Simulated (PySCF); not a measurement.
# C₄H₇NSi: core binding energies at several levels of theory, part 3 of 4

PySCF 2.14.0. Atoms count from 0.

## Step 7: Core-electron binding energies: HF, X2C

Job settings and geometry (Å):

```
{"job": {"kind": "xps", "xc": "HF"}, "charge": 0, "multiplicity": 1}
C      2.314745     0.229262    -1.250300
C      1.804704     0.035330    -0.167944
C      1.131647    -0.205569     1.092645
Si    -0.693624    -0.629949     0.815715
N     -1.453381     0.809173     0.164646
C     -1.919478     0.918522    -1.002690
H      2.783299     0.404342    -2.200635
H      1.613227    -1.029281     1.646726
H      1.174264     0.688980     1.737316
H     -1.333056    -0.934520     2.127933
H     -0.797132    -1.815076    -0.098387
H     -2.354710     1.876044    -1.346781
H     -1.938739     0.098444    -1.753164
```

Level: delta-SCF UKS HF, pcX-2 on the ionised atom, pcseg-1 elsewhere, spin-free X2C.

The program printed:

```text
ground state, core basis on atom 0 (C), 154 functions
  cycle   1  E = -499.35228326  |g| = 5.02e-01
  cycle   2  E = -499.42764557  |g| = 2.46e-01
  cycle   3  E = -499.44129047  |g| = 8.27e-02
  cycle   4  E = -499.44350430  |g| = 2.02e-02
  cycle   5  E = -499.44364526  |g| = 5.81e-03
  cycle   6  E = -499.44366679  |g| = 2.74e-03
  cycle   7  E = -499.44367188  |g| = 1.48e-03
  cycle   8  E = -499.44367289  |g| = 3.62e-04
  E(ground) = -499.44367289 Eh
hole in C 1s of atom 0
  cycle   1  E = -488.21674525  |g| = 1.49e+00
  cycle   2  E = -488.47827273  |g| = 9.37e-01
  cycle   3  E = -488.76825074  |g| = 1.94e-01
  cycle   4  E = -488.78468482  |g| = 5.36e-02
  cycle   5  E = -488.78683630  |g| = 2.58e-02
  cycle   6  E = -488.78883132  |g| = 2.19e-02
  cycle   7  E = -488.79122747  |g| = 1.84e-02
  cycle   8  E = -488.79403720  |g| = 1.22e-02
  cycle   9  E = -488.79477298  |g| = 2.71e-03
  cycle  10  E = -488.79477892  |g| = 1.48e-03
  cycle  11  E = -488.79478353  |g| = 5.00e-04
  cycle  12  E = -488.79478409  |g| = 2.13e-04
  E(ion) = -488.79478409 Eh   <S^2> = 1.0729   hole on atom = 1.000   binding energy = 289.771 eV
ground state, core basis on atom 1 (C), 154 functions
  cycle   1  E = -499.44526045  |g| = 2.72e-02
  cycle   2  E = -499.44533317  |g| = 9.03e-03
  cycle   3  E = -499.44534730  |g| = 5.49e-03
  cycle   4  E = -499.44535444  |g| = 3.58e-04
  E(ground) = -499.44535444 Eh
hole in C 1s of atom 1
  cycle   1  E = -488.20129413  |g| = 1.50e+00
  cycle   2  E = -488.40547211  |g| = 9.99e-01
  cycle   3  E = -488.73729035  |g| = 2.28e-01
  cycle   4  E = -488.75929140  |g| = 5.47e-02
  cycle   5  E = -488.76174878  |g| = 2.89e-02
  cycle   6  E = -488.76381310  |g| = 2.71e-02
  cycle   7  E = -488.76698219  |g| = 2.54e-02
  cycle   8  E = -488.77340885  |g| = 1.97e-02
  cycle   9  E = -488.77588020  |g| = 1.67e-02
  cycle  10  E = -488.77589234  |g| = 1.12e-02
  cycle  11  E = -488.77656837  |g| = 1.16e-03
  cycle  12  E = -488.77656993  |g| = 7.72e-04
  cycle  13  E = -488.77657207  |g| = 3.04e-04
  E(ion) = -488.77657207 Eh   <S^2> = 1.2902   hole on atom = 1.000   binding energy = 290.312 eV
ground state, core basis on atom 2 (C), 154 functions
  cycle   1  E = -499.44168243  |g| = 2.72e-02
  cycle   2  E = -499.44176693  |g| = 4.76e-03
  cycle   3  E = -499.44177270  |g| = 2.49e-03
  cycle   4  E = -499.44177416  |g| = 5.49e-04
  cycle   5  E = -499.44177428  |g| = 3.03e-04
  E(ground) = -499.44177428 Eh
hole in C 1s of atom 2
  cycle   1  E = -488.19269498  |g| = 1.50e+00
  cycle   2  E = -488.52897094  |g| = 7.95e-01
  cycle   3  E = -488.74415951  |g| = 1.47e-01
  cycle   4  E = -488.75277627  |g| = 5.68e-02
  cycle   5  E = -488.75450203  |g| = 1.66e-02
  cycle   6  E = -488.75491497  |g| = 9.30e-03
  cycle   7  E = -488.75511949  |g| = 4.14e-03
  cycle   8  E = -488.75516612  |g| = 2.50e-03
  cycle   9  E = -488.75518492  |g| = 2.22e-03
  cycle  10  E = -488.75520146  |g| = 2.05e-03
  cycle  11  E = -488.75523949  |g| = 1.81e-03
  cycle  12  E = -488.75531343  |g| = 1.25e-03
  cycle  13  E = -488.75535475  |g| = 5.48e-04
  cycle  14  E = -488.75535876  |g| = 2.94e-04
  E(ion) = -488.75535876 Eh   <S^2> = 0.8053   hole on atom = 1.000   binding energy = 290.792 eV
ground state, core basis on atom 3 (Si), 165 functions
  cycle   1  E = -499.51241691  |g| = 7.47e-02
  cycle   2  E = -499.51269079  |g| = 9.65e-03
  cycle   3  E = -499.51270737  |g| = 4.77e-03
  cycle   4  E = -499.51271294  |g| = 1.36e-03
  cycle   5  E = -499.51271356  |g| = 3.99e-04
  E(ground) = -499.51271356 Eh
hole in Si 1s of atom 3
  cycle   1  E = -430.55868268  |g| = 4.32e+00
  cycle   2  E = -431.49318215  |g| = 1.02e+00
  cycle   3  E = -431.60660954  |g| = 1.16e-01
  cycle   4  E = -431.61149927  |g| = 4.18e-02
  cycle   5  E = -431.61237046  |g| = 1.11e-02
  cycle   6  E = -431.61246203  |g| = 5.04e-03
  cycle   7  E = -431.61249751  |g| = 2.18e-03
  cycle   8  E = -431.61250946  |g| = 1.17e-03
  cycle   9  E = -431.61251381  |g| = 7.02e-04
  cycle  10  E = -431.61251577  |g| = 5.04e-04
  cycle  11  E = -431.61251665  |g| = 4.28e-04
  E(ion) = -431.61251665 Eh   <S^2> = 0.7551   hole on atom = 1.000   binding energy = 1847.658 eV
hole in Si 2p of atom 3
  cycle   1  E = -495.27196409  |g| = 1.21e+00
  cycle   2  E = -495.55267105  |g| = 4.24e-01
  cycle   3  E = -495.59383143  |g| = 5.40e-02
  cycle   4  E = -495.59522061  |g| = 2.73e-02
  cycle   5  E = -495.59565808  |g| = 9.20e-03
  cycle   6  E = -495.59575008  |g| = 4.80e-03
  cycle   7  E = -495.59579677  |g| = 2.18e-03
  cycle   8  E = -495.59580887  |g| = 1.19e-03
  cycle   9  E = -495.59581282  |g| = 7.63e-04
  cycle  10  E = -495.59581470  |g| = 5.96e-04
  cycle  11  E = -495.59581620  |g| = 4.97e-04
  E(ion) = -495.59581620 Eh   <S^2> = 0.7593   hole on atom = 1.002   binding energy = 106.584 eV
  2p3/2 = 106.383 eV   2p1/2 = 106.977 eV
ground state, core basis on atom 4 (N), 154 functions
  cycle   1  E = -499.45587549  |g| = 3.27e-02
  cycle   2  E = -499.45600080  |g| = 6.62e-03
  cycle   3  E = -499.45600910  |g| = 4.21e-03
  cycle   4  E = -499.45601293  |g| = 5.94e-04
  cycle   5  E = -499.45601310  |g| = 2.18e-04
  E(ground) = -499.45601310 Eh
hole in N 1s of atom 4
  cycle   1  E = -483.89946158  |g| = 1.84e+00
  cycle   2  E = -484.26115758  |g| = 1.13e+00
  cycle   3  E = -484.60653586  |g| = 1.37e-01
  cycle   4  E = -484.61409956  |g| = 3.50e-02
  cycle   5  E = -484.61507262  |g| = 1.94e-02
  cycle   6  E = -484.61583931  |g| = 1.25e-02
  cycle   7  E = -484.61617368  |g| = 8.45e-03
  cycle   8  E = -484.61642769  |g| = 5.17e-03
  cycle   9  E = -484.61655945  |g| = 1.90e-03
  cycle  10  E = -484.61657784  |g| = 5.38e-04
  cycle  11  E = -484.61657858  |g| = 1.84e-04
  E(ion) = -484.61657858 Eh   <S^2> = 0.8229   hole on atom = 1.000   binding energy = 403.802 eV
ground state, core basis on atom 5 (C), 154 functions
  cycle   1  E = -499.44182473  |g| = 3.28e-02
  cycle   2  E = -499.44193190  |g| = 1.74e-02
  cycle   3  E = -499.44199146  |g| = 4.04e-03
  cycle   4  E = -499.44199544  |g| = 4.17e-04
  E(ground) = -499.44199544 Eh
hole in C 1s of atom 5
  cycle   1  E = -488.13714593  |g| = 1.48e+00
  cycle   2  E = -488.42841183  |g| = 8.94e-01
  cycle   3  E = -488.68394093  |g| = 1.70e-01
  cycle   4  E = -488.69734114  |g| = 6.32e-02
  cycle   5  E = -488.69992837  |g| = 2.87e-02
  cycle   6  E = -488.70209411  |g| = 2.31e-02
  cycle   7  E = -488.70364333  |g| = 2.11e-02
  cycle   8  E = -488.70555310  |g| = 1.96e-02
  cycle   9  E = -488.70975720  |g| = 1.28e-02
  cycle  10  E = -488.71097476  |g| = 4.55e-03
  cycle  11  E = -488.71086034  |g| = 4.80e-03
  cycle  12  E = -488.71099354  |g| = 1.98e-03
  cycle  13  E = -488.71100774  |g| = 4.93e-04
  E(ion) = -488.71100774 Eh   <S^2> = 1.1370   hole on atom = 1.000   binding energy = 292.005 eV
```

It took 41 s on 1 thread of Arm Neoverse V1, shared host; peak memory 0.62 GiB.

Binding energies by hole, beside the orbital energy of the ground state; the difference holds orbital relaxation and, for a density functional, its self-interaction error:

```tsv
hole	stands for	environment	ΔSCF (eV; 2p as the shell's mean)	−ε (eV)	⟨S²⟩
C1s on C0	C0	terminal alkyne carbon	289.77 (doubtful)	305.5	1.073
C1s on C1	C1	alkyne carbon	290.31 (doubtful)	306.0	1.290
C1s on C2	C2	propargylic sp3 CH2 bonded to Si	290.79	306.1	0.805
Si1s on Si3	Si3	silicon bonded to C, N, 2 H	1847.66	1876.3	0.755
Si2p on Si3	Si3	silicon bonded to C, N, 2 H	106.58	115.4	0.759
N1s on N4	N4	imine nitrogen	403.80	423.3	0.823
C1s on C5	C5	C=N carbon	292.01 (doubtful)	307.6	1.137
```

Doubtful: the ion did not converge, its hole moved, or its ⟨S²⟩ is well above 0.75.

With the spin-orbit splitting: Si3 2p3/2 106.38, 2p1/2 106.98 eV. The table gives each 2p level as the mean over the whole 2p shell (two parts 2p3/2, one part 2p1/2), which differs a little from the single hole in the log.

## Step 8: Core-electron binding energies: SCAN, X2C

Settings changed since step 7:

```diff
@@ -1,2 +1,2 @@
-{"job": {"kind": "xps", "xc": "HF"}, "charge": 0, "multiplicity": 1}
+{"job": {"kind": "xps", "basis": "pcX-1"}, "charge": 0, "multiplicity": 1}
 C      2.314745     0.229262    -1.250300
```

With the program's defaults for keys left out, this is: delta-SCF UKS SCAN, pcX-1 on the ionised atom, pcseg-1 elsewhere, spin-free X2C.

The program printed:

```text
ground state, core basis on atom 0 (C), 133 functions
  cycle   1  E = -501.19030349  |g| = 5.54e-01
  cycle   2  E = -501.05764105  |g| = 8.97e-01
  cycle   3  E = -501.25319064  |g| = 2.53e-01
  cycle   4  E = -501.26851698  |g| = 4.38e-02
  cycle   5  E = -501.26865958  |g| = 4.01e-02
  cycle   6  E = -501.26906477  |g| = 1.19e-02
  cycle   7  E = -501.26910108  |g| = 2.55e-03
  cycle   8  E = -501.26910378  |g| = 1.19e-03
  cycle   9  E = -501.26910388  |g| = 2.49e-04
  E(ground) = -501.31189360 Eh
hole in C 1s of atom 0
  cycle   1  E = -490.03805475  |g| = 1.50e+00
  cycle   2  E = -487.33625905  |g| = 2.30e+00
  cycle   3  E = -490.10645183  |g| = 9.36e-01
  cycle   4  E = -490.47378989  |g| = 5.24e-01
  cycle   5  E = -490.57396743  |g| = 2.74e-01
  cycle   6  E = -490.60879961  |g| = 5.72e-02
  cycle   7  E = -490.61051832  |g| = 2.09e-02
  cycle   8  E = -490.61076069  |g| = 1.49e-02
  cycle   9  E = -490.61094159  |g| = 7.59e-03
  cycle  10  E = -490.61104354  |g| = 3.90e-03
  cycle  11  E = -490.61107926  |g| = 2.11e-03
  cycle  12  E = -490.61108401  |g| = 1.26e-03
  cycle  13  E = -490.61108569  |g| = 2.52e-04
  E(ion) = -490.65274492 Eh   <S^2> = 0.8223   hole on atom = 1.000   binding energy = 290.050 eV
ground state, core basis on atom 1 (C), 133 functions
  cycle   1  E = -501.26730399  |g| = 6.55e-02
  cycle   2  E = -501.25975330  |g| = 1.81e-01
  cycle   3  E = -501.26831926  |g| = 8.75e-03
  cycle   4  E = -501.26833218  |g| = 6.09e-03
  cycle   5  E = -501.26833996  |g| = 2.59e-03
  cycle   6  E = -501.26834224  |g| = 3.81e-04
  E(ground) = -501.31120909 Eh
hole in C 1s of atom 1
  cycle   1  E = -490.01997178  |g| = 1.51e+00
  cycle   2  E = -487.48593147  |g| = 2.31e+00
  cycle   3  E = -489.97640101  |g| = 9.82e-01
  cycle   4  E = -490.48885028  |g| = 4.53e-01
  cycle   5  E = -490.53129232  |g| = 3.28e-01
  cycle   6  E = -490.57767291  |g| = 9.79e-02
  cycle   7  E = -490.58344746  |g| = 2.60e-02
  cycle   8  E = -490.58388803  |g| = 1.80e-02
  cycle   9  E = -490.58425207  |g| = 9.18e-03
  cycle  10  E = -490.58452156  |g| = 5.11e-03
  cycle  11  E = -490.58460048  |g| = 2.67e-03
  cycle  12  E = -490.58461615  |g| = 1.17e-03
  cycle  13  E = -490.58461749  |g| = 4.92e-04
  E(ion) = -490.62636999 Eh   <S^2> = 0.8620   hole on atom = 1.000   binding energy = 290.749 eV
ground state, core basis on atom 2 (C), 133 functions
  cycle   1  E = -501.26598731  |g| = 4.69e-02
  cycle   2  E = -501.26430107  |g| = 9.17e-02
  cycle   3  E = -501.26632977  |g| = 2.49e-02
  cycle   4  E = -501.26649093  |g| = 4.32e-03
  cycle   5  E = -501.26649554  |g| = 1.68e-03
  cycle   6  E = -501.26649522  |g| = 4.97e-04
  E(ground) = -501.30899803 Eh
hole in C 1s of atom 2
  cycle   1  E = -490.00018546  |g| = 1.51e+00
  cycle   2  E = -489.07548562  |g| = 1.91e+00
  cycle   3  E = -490.31581616  |g| = 6.94e-01
  cycle   4  E = -490.42585942  |g| = 5.14e-01
  cycle   5  E = -490.56723375  |g| = 8.53e-02
  cycle   6  E = -490.57000322  |g| = 3.94e-02
  cycle   7  E = -490.57067608  |g| = 1.68e-02
  cycle   8  E = -490.57080016  |g| = 6.87e-03
  cycle   9  E = -490.57083287  |g| = 2.94e-03
  cycle  10  E = -490.57084303  |g| = 1.66e-03
  cycle  11  E = -490.57085212  |g| = 1.07e-03
  cycle  12  E = -490.57085812  |g| = 6.93e-04
  cycle  13  E = -490.57086113  |g| = 3.99e-04
  E(ion) = -490.61216915 Eh   <S^2> = 0.7697   hole on atom = 1.000   binding energy = 291.076 eV
ground state, core basis on atom 3 (Si), 145 functions
  cycle   1  E = -501.36467765  |g| = 1.82e-01
  cycle   2  E = -501.36432785  |g| = 5.60e-02
  cycle   3  E = -501.36279945  |g| = 9.09e-02
  cycle   4  E = -501.36485612  |g| = 2.54e-02
  cycle   5  E = -501.36501901  |g| = 5.10e-03
  cycle   6  E = -501.36502302  |g| = 2.05e-03
  cycle   7  E = -501.36502460  |g| = 1.38e-04
  E(ground) = -501.36512017 Eh
hole in Si 1s of atom 3
  cycle   1  E = -432.42603317  |g| = 4.35e+00
  cycle   2  E = -432.08857034  |g| = 2.29e+00
  cycle   3  E = -432.50278900  |g| = 1.24e+00
  cycle   4  E = -433.24959316  |g| = 6.52e-01
  cycle   5  E = -433.39716935  |g| = 4.08e-01
  cycle   6  E = -433.48440292  |g| = 7.51e-02
  cycle   7  E = -433.48656993  |g| = 4.46e-02
  cycle   8  E = -433.48742079  |g| = 1.89e-02
  cycle   9  E = -433.48759385  |g| = 4.92e-03
  cycle  10  E = -433.48760477  |g| = 1.46e-03
  cycle  11  E = -433.48760563  |g| = 4.19e-04
  E(ion) = -433.49579377 Eh   <S^2> = 0.7524   hole on atom = 1.000   binding energy = 1846.818 eV
hole in Si 2p of atom 3
  cycle   1  E = -497.08294650  |g| = 1.23e+00
  cycle   2  E = -496.69770029  |g| = 1.26e+00
  cycle   3  E = -497.25082464  |g| = 5.10e-01
  cycle   4  E = -497.36612162  |g| = 2.86e-01
  cycle   5  E = -497.40201449  |g| = 1.18e-01
  cycle   6  E = -497.40932618  |g| = 2.77e-02
  cycle   7  E = -497.40971639  |g| = 1.15e-02
  cycle   8  E = -497.40976845  |g| = 5.21e-03
  cycle   9  E = -497.40978173  |g| = 1.56e-03
  cycle  10  E = -497.40978158  |g| = 4.73e-04
  E(ion) = -497.42130548 Eh   <S^2> = 0.7519   hole on atom = 1.002   binding energy = 107.317 eV
  2p3/2 = 107.087 eV   2p1/2 = 107.708 eV
ground state, core basis on atom 4 (N), 133 functions
  cycle   1  E = -501.26689918  |g| = 5.16e-02
  cycle   2  E = -501.26596731  |g| = 8.22e-02
  cycle   3  E = -501.26735433  |g| = 2.18e-02
  cycle   4  E = -501.26746968  |g| = 5.82e-03
  cycle   5  E = -501.26747790  |g| = 1.71e-03
  cycle   6  E = -501.26748060  |g| = 8.36e-04
  cycle   7  E = -501.26747944  |g| = 2.20e-04
  E(ground) = -501.30829609 Eh
hole in N 1s of atom 4
  cycle   1  E = -485.69362903  |g| = 1.86e+00
  cycle   2  E = -483.54736957  |g| = 2.38e+00
  cycle   3  E = -486.01612549  |g| = 7.78e-01
  cycle   4  E = -486.35635634  |g| = 3.41e-01
  cycle   5  E = -486.38020556  |g| = 2.18e-01
  cycle   6  E = -486.39546270  |g| = 1.29e-01
  cycle   7  E = -486.40421481  |g| = 3.05e-02
  cycle   8  E = -486.40487362  |g| = 1.46e-02
  cycle   9  E = -486.40508308  |g| = 3.67e-03
  cycle  10  E = -486.40509198  |g| = 1.56e-03
  cycle  11  E = -486.40509389  |g| = 7.50e-04
  cycle  12  E = -486.40509606  |g| = 2.94e-04
  E(ion) = -486.44502274 Eh   <S^2> = 0.7778   hole on atom = 1.000   binding energy = 404.450 eV
ground state, core basis on atom 5 (C), 133 functions
  cycle   1  E = -501.26545706  |g| = 5.52e-02
  cycle   2  E = -501.26215872  |g| = 1.29e-01
  cycle   3  E = -501.26610097  |g| = 8.71e-03
  cycle   4  E = -501.26610569  |g| = 7.69e-03
  cycle   5  E = -501.26611873  |g| = 3.61e-03
  cycle   6  E = -501.26612099  |g| = 3.68e-04
  E(ground) = -501.30827428 Eh
hole in C 1s of atom 5
  cycle   1  E = -489.96208420  |g| = 1.49e+00
  cycle   2  E = -487.15946255  |g| = 2.38e+00
  cycle   3  E = -487.51545841  |g| = 1.58e+00
  cycle   4  E = -489.30169583  |g| = 1.11e+00
  cycle   5  E = -490.48852532  |g| = 2.59e-01
  cycle   6  E = -490.51313475  |g| = 1.73e-01
  cycle   7  E = -490.52012461  |g| = 1.40e-01
  cycle   8  E = -490.52981081  |g| = 7.85e-02
  cycle   9  E = -490.53474965  |g| = 2.36e-02
  cycle  10  E = -490.53501781  |g| = 1.62e-02
  cycle  11  E = -490.53518970  |g| = 7.51e-03
  cycle  12  E = -490.53525031  |g| = 7.70e-03
  cycle  13  E = -490.53532087  |g| = 4.44e-03
  cycle  14  E = -490.53534602  |g| = 1.91e-03
  cycle  15  E = -490.53535051  |g| = 9.53e-04
  cycle  16  E = -490.53535350  |g| = 9.74e-04
  cycle  17  E = -490.53535558  |g| = 4.32e-04
  E(ion) = -490.57591750 Eh   <S^2> = 0.8755   hole on atom = 1.000   binding energy = 292.042 eV
```

Run time: 48 s. Hardware: 1 thread of Arm Neoverse V1, shared host; peak memory 0.62 GiB.

The holes in one table. −ε is the ground-state orbital energy:

```tsv
hole	stands for	environment	ΔSCF (eV; 2p as the shell's mean)	−ε (eV)	⟨S²⟩
C1s on C0	C0	terminal alkyne carbon	290.05	273.2	0.822
C1s on C1	C1	alkyne carbon	290.75 (doubtful)	273.7	0.862
C1s on C2	C2	propargylic sp3 CH2 bonded to Si	291.08	274.2	0.770
Si1s on Si3	Si3	silicon bonded to C, N, 2 H	1846.82	1793.7	0.752
Si2p on Si3	Si3	silicon bonded to C, N, 2 H	107.29	96.6	0.752
N1s on N4	N4	imine nitrogen	404.45	385.6	0.778
C1s on C5	C5	C=N carbon	292.04 (doubtful)	275.2	0.875
```

Doubtful: the ion did not converge, its hole moved, or its ⟨S²⟩ is well above 0.75.

With the spin-orbit splitting: Si3 2p3/2 107.09, 2p1/2 107.71 eV. The table gives each 2p level as the mean over the whole 2p shell (two parts 2p3/2, one part 2p1/2), which differs a little from the single hole in the log.

[end of part 3 of 4]
